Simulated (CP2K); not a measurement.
# A workflow on TiHSClF2 (SMILES [F][Ti]([F])([SH])[Cl])

Wanted: a geometry optimisation (IPEA1-xTB), then the harmonic vibrations of TiHSClF2. 

The calculation is run with CP2K 2026.2.

4 further runs of the same task are left out: 1 that didn't finish, 3 set aside as unsound or not needed.

## Step 1: Starting point

The species is TiHSClF2 (6 atoms), meant as a singlet with charge 0. SMILES: `[F][Ti]([F])([SH])[Cl]`. All atoms were displaced at random from a relaxed shape. The run starts from this shape.

Bond lengths: F1–Ti2 1.779 Å, Ti2–F3 1.726 Å, Ti2–S4 2.209 Å, Ti2–Cl5 2.204 Å, S4–H6 1.353 Å. Angles: F1–Ti2–F3 112.7°, F1–Ti2–S4 106.6°, F1–Ti2–Cl5 106.5°, F3–Ti2–S4 109.3°, F3–Ti2–Cl5 111.1°, S4–Ti2–Cl5 110.4°, Ti2–S4–H6 93.6°.

## Step 2: A structure relaxation at IPEA1-xTB (run 1)

The input, calc.inp:

```
&GLOBAL
    PROJECT_NAME calc
    RUN_TYPE GEO_OPT
    PRINT_LEVEL LOW
&END GLOBAL

&FORCE_EVAL
    METHOD QUICKSTEP
    &DFT
        CHARGE 0
        MULTIPLICITY 1
        &QS
            METHOD XTB
            EPS_DEFAULT 1.0E-10
            &XTB
                GFN_TYPE TBLITE
                &TBLITE
                    METHOD IPEA1
                &END TBLITE
                CHECK_ATOMIC_CHARGES F
            &END XTB
        &END QS
        &POISSON
            PERIODIC NONE
            POISSON_SOLVER ANALYTIC
        &END POISSON
        &SCF
            SCF_GUESS ATOMIC
            EPS_SCF 1.0E-07
            MAX_SCF 150
            ADDED_MOS 4
            &DIAGONALIZATION
                ALGORITHM STANDARD
            &END DIAGONALIZATION
            &MIXING
                METHOD DIRECT_P_MIXING
                ALPHA 0.4
            &END MIXING
            &SMEAR ON
                METHOD FERMI_DIRAC
                ELECTRONIC_TEMPERATURE [K] 300
            &END SMEAR
        &END SCF
        &PRINT
            &MOMENTS
                PERIODIC F
                REFERENCE COM
                MAX_MOMENT 1
            &END MOMENTS
            &MULLIKEN OFF
            &END MULLIKEN
            &HIRSHFELD OFF
            &END HIRSHFELD
        &END PRINT
    &END DFT
    &SUBSYS
        &CELL
            ABC [angstrom] 14 12.6 13.2
            PERIODIC NONE
        &END CELL
        &COORD
            F     -0.249839    -1.125240     1.387852
            Ti    -0.515260    -0.051679    -0.005506
            F     -1.914725     0.941570     0.175787
            S      1.276381     1.230480    -0.166565
            Cl    -0.690150    -1.354248    -1.775137
            H      2.123777     0.239799     0.194690
        &END COORD
        &TOPOLOGY
            &CENTER_COORDINATES
            &END CENTER_COORDINATES
        &END TOPOLOGY
    &END SUBSYS
&END FORCE_EVAL

&MOTION
    &GEO_OPT
        OPTIMIZER BFGS
        MAX_ITER 100
        MAX_FORCE 1.0E-04
        RMS_FORCE 6.7E-05
    &END GEO_OPT
    &PRINT
        &TRAJECTORY
            &EACH
                GEO_OPT 1
            &END EACH
        &END TRAJECTORY
        &FORCES ON
            &EACH
                GEO_OPT 1
            &END EACH
        &END FORCES
        &RESTART OFF
        &END RESTART
        &RESTART_HISTORY OFF
        &END RESTART_HISTORY
    &END PRINT
&END MOTION
```

The run is started by

```console
$ OMP_NUM_THREADS=1 cp2k.psmp calc.inp > calc.out
```

Output:

```text
CP2K| version string:                                       CP2K version 2026.2
 CP2K| Input file name                                                  calc.inp

 GLOBAL| Basis set file name                                           BASIS_SET
 GLOBAL| Potential file name                                           POTENTIAL
 GLOBAL| Coordinate file name                                      __STD_INPUT__
 GLOBAL| Method name                                                        CP2K
 GLOBAL| Project name                                                       calc
 GLOBAL| Run type                                                        GEO_OPT
 GLOBAL| FFT library                                                       FFTW3
 GLOBAL| Diagonalization library                                       ScaLAPACK
 GLOBAL| Global print level                                                  LOW
 GLOBAL| Total number of message passing processes                             1
 GLOBAL| Number of threads for this process                                    1
 GLOBAL| CPU model name                                 Intel(R) Xeon(R) 6975P-C

 GENERATE|  Preliminary Number of Bonds generated:                             0
 GENERATE|  Achieved consistency in connectivity generation.

                  #####   #####        #     #   #     #       #
                 #     # #     #      #    ##### #     #   # #####  ####
                 #     # #           #       #   ###   #       #   #    #
                 #     #  #####     #        #   #  #  #   #   #   ######
                 #   # #       #   #         #   #   # #   #   #   #
                 #    #  #     #  #          #   #  #  # # #   #    #   #
                  #### #  #####  #           #   ###   ##  #   #     ###

                                   IPEA1-xTB
                                 Version 0.0

 TOTAL NUMBERS AND MAXIMUM NUMBERS

  Total number of            - Atomic kinds:                                   5
                             - Atoms:                                          6
                             - Shell sets:                                    17
                             - Shells:                                        17
                             - Primitive Cartesian functions:                101
                             - Cartesian basis functions:                     42
                             - Spherical basis functions:                     39

  Maximum angular momentum of the orbital basis functions:                     2

 SCF PARAMETERS         Density guess:                                    ATOMIC
                        --------------------------------------------------------
                        max_scf:                                             150
                        max_scf_history:                                       0
                        max_diis:                                              4
                        --------------------------------------------------------
                        eps_scf:                                        1.00E-07
                        eps_scf_history:                                0.00E+00
                        eps_diis:                                       1.00E-01
                        eps_eigval:                                     1.00E-05
                        --------------------------------------------------------
                        level_shift [a.u.]:                             0.000000
                        added MOs                                        23    0
                        --------------------------------------------------------
                        Mixing method:                           DIRECT_P_MIXING
                        --------------------------------------------------------
                        Smear method:                                FERMI_DIRAC
                        Electronic temperature [K]:                        300.0
                        Electronic temperature [a.u.]:                  9.50E-04
                        Accuracy threshold:                             1.00E-10
                        --------------------------------------------------------
                        No outer SCF

 BFGS| Use rational function optimization for step estimation:                NO
 BFGS| Use model Hessian for initial guess:                                  YES
 BFGS| Restart Hessian:                                                       NO
 BFGS| Trust radius:                                                       0.472

 *******************************************************************************
 ***                     STARTING GEOMETRY OPTIMIZATION                      ***
 ***                                   BFGS                                  ***
 *******************************************************************************

 Extrapolation method: initial_guess

 Number of electrons:                                                         32
 Number of occupied orbitals:                                                 16
 Number of molecular orbitals:                                                39

 Number of orbital functions:                                                 39
 Number of independent orbital functions:                                     39

 SCF WAVEFUNCTION OPTIMIZATION

[... 32 lines left out ...]
  Self-consistent dispersion energy:                            0.00000000000000
[... 52 lines left out ...]
  *** SCF run converged in    10 steps ***
[... 16 lines left out ...]
 TB_DIPOLE| Moment [Debye]          1.65459256       0.52722346      -0.09893949
[... 64 lines left out ...]
  Core Hamiltonian energy:                                    -21.17878660383387
[... 15 lines left out ...]
 TB_DIPOLE| Derivative [a.u.]       0.00000000       0.00000000       0.00000000
[... 64 lines left out ...]
  Repulsive potential energy:                                   0.07766060163327
[... 21 lines left out ...]
 OPT| Total energy [hartree]                                      -20.9359675819
[... 58 lines left out ...]
  Electrostatic energy:                                         0.16758691482629
[... 30 lines left out ...]
 OPT| Convergence limit for maximum step size                       0.0030000000
[... 49 lines left out ...]
  Self-consistent dispersion energy:                            0.00000000000000
[... 30 lines left out ...]
 OPT| Maximum step size is converged                                          NO
[... 48 lines left out ...]
  Non-self consistent dispersion energy:                       -0.00241973816067
[... 32 lines left out ...]
 OPT| Convergence limit for RMS step size                           0.0015000000
[... 47 lines left out ...]
  Electronic entropic energy:                                  -0.00000000000000
[... 31 lines left out ...]
 OPT| RMS step size is converged                                              NO
[... 46 lines left out ...]
  Fermi energy:                                                -0.33272932468116
[... 33 lines left out ...]
 OPT| Convergence limit for maximum gradient                        0.0001000000
[... 46 lines left out ...]
  Total energy:                                               -20.93641995941608
[... 32 lines left out ...]
 OPT| Maximum gradient is converged                                           NO
[... 47 lines left out ...]
  Total energy (extrapolated to T->0):                        -20.93642005980298
[... 34 lines left out ...]
 OPT| Convergence limit for RMS gradient                            0.0000670000
[... 46 lines left out ...]
 TB_DIPOLE| Dipole type                                             non-periodic
[... 33 lines left out ...]
 OPT| RMS gradient is converged                                               NO
[... 45 lines left out ...]
 TB_DIPOLE| Ref. Point [Bohr]      12.43675828      11.81160460      12.36869737
[... 51 lines left out ...]
  Step     Update method      Time    Convergence         Total energy    Change
[... 27 lines left out ...]
 TB_DIPOLE| Moment [a.u.]           0.50463851       0.09838367       0.22702234
[... 63 lines left out ...]
  *** SCF run converged in    10 steps ***
[... 16 lines left out ...]
 TB_DIPOLE| Moment [Debye]          1.28444698       0.25421218       0.57780989
[... 63 lines left out ...]
  Core Hamiltonian energy:                                    -21.17744707726273
[... 15 lines left out ...]
 TB_DIPOLE| Derivative [a.u.]       0.00000000       0.00000000       0.00000000
[... 63 lines left out ...]
  Repulsive potential energy:                                   0.07595954884347
[... 21 lines left out ...]
 OPT| Total energy [hartree]                                      -20.9364964273
[... 57 lines left out ...]
  Electrostatic energy:                                         0.16746364316936
[... 30 lines left out ...]
 OPT| Convergence limit for maximum step size                       0.0030000000
[... 47 lines left out ...]
  Self-consistent dispersion energy:                            0.00000000000000
[... 30 lines left out ...]
 OPT| Maximum step size is converged                                          NO
[... 47 lines left out ...]
  Non-self consistent dispersion energy:                       -0.00241491264003
[... 32 lines left out ...]
 OPT| Convergence limit for RMS step size                           0.0015000000
[... 45 lines left out ...]
  Electronic entropic energy:                                  -0.00000000000000
[... 31 lines left out ...]
 OPT| RMS step size is converged                                             YES
[... 46 lines left out ...]
  Fermi energy:                                                -0.33193245780344
[... 1 line left out ...]
  Total energy:                                               -20.93649937609139
  Total energy (extrapolated to T->0):                        -20.93649937609139

 TB_DIPOLE| Dipole type                                             non-periodic
 TB_DIPOLE| Ref. Point [Bohr]      12.43337495      11.80367833      12.35447090
 TB_DIPOLE| Moment [a.u.]           0.51536303       0.09621708       0.23531424
 TB_DIPOLE| Moment [Debye]          1.30992203       0.24455941       0.59810908
 TB_DIPOLE| Derivative [a.u.]       0.00000000       0.00000000       0.00000000

 ENERGY| Total FORCE_EVAL ( QS ) energy [hartree]            -20.936499376091387

 OPT| **************************************************************************
 OPT| Step number                                                             21
 OPT| Optimization method                                                   BFGS
 OPT| Total energy [hartree]                                      -20.9364993761
 OPT| Effective energy change [hartree]                            -0.0000013181
 OPT| Predicted energy change [hartree]                            -0.0000000761
 OPT| Scaling factor                                                0.0000000000
 OPT| Step size                                                     0.0012322750
 OPT| Trust radius                                                  0.4724315332
 OPT| Decrease in energy                                                     YES
 OPT| Used time [s]                                                        0.019
 OPT|
 OPT| Maximum step size                                             0.0012322750
 OPT| Convergence limit for maximum step size                       0.0030000000
 OPT| Maximum step size is converged                                         YES
 OPT|
 OPT| RMS step size                                                 0.0005517731
 OPT| Convergence limit for RMS step size                           0.0015000000
 OPT| RMS step size is converged                                             YES
 OPT|
 OPT| Maximum gradient                                              0.0000864694
 OPT| Convergence limit for maximum gradient                        0.0001000000
 OPT| Maximum gradient is converged                                          YES
 OPT|
 OPT| RMS gradient                                                  0.0000340840
 OPT| Convergence limit for RMS gradient                            0.0000670000
 OPT| RMS gradient is converged                                              YES
 OPT| **************************************************************************
 OPT| Estimated peak process memory after this step [MiB]                    194

 *******************************************************************************
 ***                    GEOMETRY OPTIMIZATION COMPLETED                      ***
 *******************************************************************************

 write_final_structure: Optimization converged, writing XYZ file gladly:
  calc-FINAL-1_21.xyz

 write_final_structure: Optimization converged, writing CIF file gladly:
  calc-FINAL-1_21.cif

 write_final_structure: Done!

                    Reevaluating energy at the minimum

 Extrapolation method: ASPC

 Number of electrons:                                                         32
 Number of occupied orbitals:                                                 16
 Number of molecular orbitals:                                                39

 Number of orbital functions:                                                 39
 Number of independent orbital functions:                                     39

 SCF WAVEFUNCTION OPTIMIZATION

  Step     Update method      Time    Convergence         Total energy    Change
  ------------------------------------------------------------------------------
     1 TBLite/Diag 0.40E+00    0.0     0.00000020       -20.9364993163 -2.09E+01
     2 TBLite/Diag 0.40E+00    0.0     0.00000083       -20.9364995663 -2.50E-07
     3 TBLite/Diag 0.40E+00    0.0     0.00000065       -20.9364993720  1.94E-07
     4 TBLite/Diag 0.40E+00    0.0     1.5819E-09       -20.9364993716  4.03E-10

  *** SCF run converged in     4 steps ***

  Core Hamiltonian energy:                                    -21.17759581911421
  Repulsive potential energy:                                   0.07601221729637
  Electrostatic energy:                                         0.16749897611182
  Self-consistent dispersion energy:                            0.00000000000000
  Non-self consistent dispersion energy:                       -0.00241474587517
  Correction for halogen bonding:                               0.00000000000000
  Electronic entropic energy:                                  -0.00000000000000
  Fermi energy:                                                -0.33193246193201

  Total energy:                                               -20.93649937158118
  Total energy (extrapolated to T->0):                        -20.93649937158118

 TB_DIPOLE| Dipole type                                             non-periodic
 TB_DIPOLE| Ref. Point [Bohr]      12.43337495      11.80367833      12.35447090
 TB_DIPOLE| Moment [a.u.]           0.51536312       0.09621712       0.23531415
 TB_DIPOLE| Moment [Debye]          1.30992227       0.24455949       0.59810886
 TB_DIPOLE| Derivative [a.u.]       0.00000000       0.00000000       0.00000000

 ENERGY| Total FORCE_EVAL ( QS ) energy [hartree]            -20.936499371581185

 MEMORY| Estimated peak process memory [MiB]                                 194

 -------------------------------------------------------------------------------
 -                                                                             -
 -                                T I M I N G                                  -
 -                                                                             -
 -------------------------------------------------------------------------------
 SUBROUTINE                       CALLS  ASD         SELF TIME        TOTAL TIME
                                MAXIMUM       AVERAGE  MAXIMUM  AVERAGE  MAXIMUM
 CP2K                                 1  1.0    0.004    0.004    0.524    0.524
 cp_geo_opt                           1  2.0    0.000    0.000    0.512    0.512
 geoopt_bfgs                          1  3.0    0.003    0.003    0.512    0.512
 cp_eval_at                          23  4.0    0.003    0.003    0.500    0.500
 qs_forces                           22  5.0    0.002    0.002    0.488    0.488
 qs_energies                         23  6.0    0.001    0.001    0.423    0.423
 scf_env_do_scf                      23  7.0    0.001    0.001    0.320    0.320
 scf_env_do_scf_inner_loop          219  8.0    0.017    0.017    0.319    0.319
 qs_scf_new_mos                     219  9.0    0.002    0.002    0.267    0.267
 cp_dbcsr_plus_fm_fm_t              264 10.8    0.002    0.002    0.143    0.143
 calculate_dm_sparse                242 10.0    0.001    0.001    0.132    0.132
 dbcsr_multiply_generic             364 12.0    0.008    0.008    0.124    0.124
 init_scf_run                        23  7.0    0.000    0.000    0.068    0.068
 eigensolver                        220 10.0    0.004    0.004    0.065    0.065
 make_m2s                           728 13.0    0.004    0.004    0.065    0.065
 -------------------------------------------------------------------------------

 -------------------------------------------------------------------------------
```

Wall time 1.4 s (1 thread of Intel Xeon 6975P-C (Granite Rapids), shared host); peak memory 0.19 GiB.

Steps, from the record of the run:

```csv
step,energy from the first frame kept (eV),largest force (eV/Å)
1,0.0000,1.4490
2,-0.0691,1.1814
3,-0.1036,0.3476
4,-0.1147,0.1135
5,-0.1159,0.0829
6,-0.1167,0.0689
7,-0.1164,0.0375
8,-0.1160,0.0305
9,-0.1159,0.0358
10,-0.1159,0.0555
11,-0.1163,0.0565
12,-0.1170,0.0554
13,-0.1175,0.0339
14,-0.1179,0.0198
15,-0.1180,0.0222
16,-0.1180,0.0154
17,-0.1179,0.0151
18,-0.1179,0.0094
19,-0.1180,0.0119
20,-0.1180,0.0071
21,-0.1180,0.0053
22,-0.1180,0.0053
```

After the run. Bond lengths: F1–Ti2 1.648 Å, Ti2–F3 1.649 Å, Ti2–S4 2.157 Å, Ti2–Cl5 2.102 Å, S4–H6 1.305 Å. Angles: F1–Ti2–F3 120.4°, F1–Ti2–S4 104.6°, F1–Ti2–Cl5 109.9°, F3–Ti2–S4 103.3°, F3–Ti2–Cl5 109.6°, S4–Ti2–Cl5 108.1°, Ti2–S4–H6 97.1°.

(Continued in part 2 of 2.)
